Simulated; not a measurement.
Geometry optimisation, DFT PBEsol, scalar-relativistic, plane waves, PAW.

input.yaml

```yaml
crystal:
  lattice:
    - [-5.4473, 0.0, 0.0]
    - [0.0, -6.29, 0.0]
    - [0.0, 0.0, 4.74]
  atoms:
    - { symbol: Mg, position: [0.49999998, 0.25, 0.0] }
    - { symbol: H, position: [0.14309999, 0.25, 0.5805] }
    - { symbol: H, position: [0.85689997, 0.25, 0.4195] }
    - { symbol: O, position: [0.16669999, 0.25, 0.7806] }
    - { symbol: O, position: [0.83329997, 0.25, 0.2194] }
    - { symbol: Mg, position: [0.0, 0.0, 0.0] }
    - { symbol: H, position: [0.64309998, 0.0, 0.5805] }
    - { symbol: H, position: [0.35689999, 0.0, 0.4195] }
    - { symbol: O, position: [0.66669997, 0.0, 0.7806] }
    - { symbol: O, position: [0.33329999, 0.0, 0.2194] }
    - { symbol: Mg, position: [0.49999998, 0.75, 0.0] }
    - { symbol: H, position: [0.14309999, 0.75, 0.5805] }
    - { symbol: H, position: [0.85689997, 0.75, 0.4195] }
    - { symbol: O, position: [0.16669999, 0.75, 0.7806] }
    - { symbol: O, position: [0.83329997, 0.75, 0.2194] }
    - { symbol: Mg, position: [0.0, 0.5, 0.0] }
    - { symbol: H, position: [0.64309998, 0.5, 0.5805] }
    - { symbol: H, position: [0.35689999, 0.5, 0.4195] }
    - { symbol: O, position: [0.66669997, 0.5, 0.7806] }
    - { symbol: O, position: [0.33329999, 0.5, 0.2194] }
    - { symbol: H, position: [-0.16186367, 0.77075754, -0.15647732] }
total_charge: 1
basis:
  ecutwfc: 420.0
kpoints:
  mp_grid: { grid: [2, 2, 2] }
hamiltonian:
  xc: pbesol
scf:
  occupations: { method: gaussian, width: 0.02 }
  lower_state_search: "off"
relax:
  f_tol: 0.03
  max_steps: 60
  adjacent_minimum: "off"
output:
  write_density: true
  write_potential: true
  elf: true
  volumetric_format: npy
```

Command:

```bash
$ dft run input.yaml --threads 1 --pin off --max-ram 3072MiB --backend cpu --events-out ev --progress --plain --runs-dir out
```

Where does it end, and by what steps?

The forces met the threshold. The force dipped under the threshold on the way, but the program's further checks kept it going. Limits of this set-up: coarse k mesh, charged cell in a uniform background, uncorrected. After 14 steps the energy has fallen by 3.005 eV; H21 moved furthest, 0.87 Å. Joined: O9–H21.

```
step  energy less start (eV)  largest force component (eV/Å)  accepted
   0                  0.0000                           2.172       yes
   1                 -1.3132                           1.572       yes
   2                 -1.9083                           1.267       yes
   3                 -2.3811                           1.008       yes
   4                 -2.7073                           0.776       yes
   5                 -2.8520                           0.247       yes
   6                 -2.8948                           0.343       yes
   7                 -2.9559                           0.147       yes
   8                 -2.9798                           0.142       yes
   9                 -2.9891                           0.311       yes
  10                 -2.9879                           0.263        no
  11                 -2.9723                           1.194        no
  12                 -3.0007                           0.123       yes
  13                 -3.0046                           0.018       yes
  14                 -3.0046                           0.018       yes
```

```xyz
21
Lattice="-5.4473 0.0000 0.0000 0.0000 -6.2900 0.0000 0.0000 0.0000 4.7400" Properties=species:S:1:pos:R:3
Mg -2.666 -1.623 0.220
H -1.013 -1.233 2.889
H -4.701 -1.983 2.031
O -0.936 -1.489 3.825
O -4.479 -1.501 1.210
Mg -0.103 -0.015 0.301
H -3.987 -0.405 2.639
H -2.297 0.194 2.018
O -3.857 0.165 3.458
O -1.927 0.065 1.126
Mg -2.625 -4.610 0.040
H -0.971 -4.919 2.732
H -4.363 -4.407 1.869
O -0.786 -4.763 3.679
O -4.493 -4.653 0.937
Mg 0.050 -3.096 -0.100
H -3.189 -2.936 2.805
H -1.439 -3.188 2.060
O -3.532 -3.054 3.711
O -1.692 -3.142 1.120
H 0.864 -5.431 -1.393
```

The run took 37 s on 1 CPU thread of a shared host.
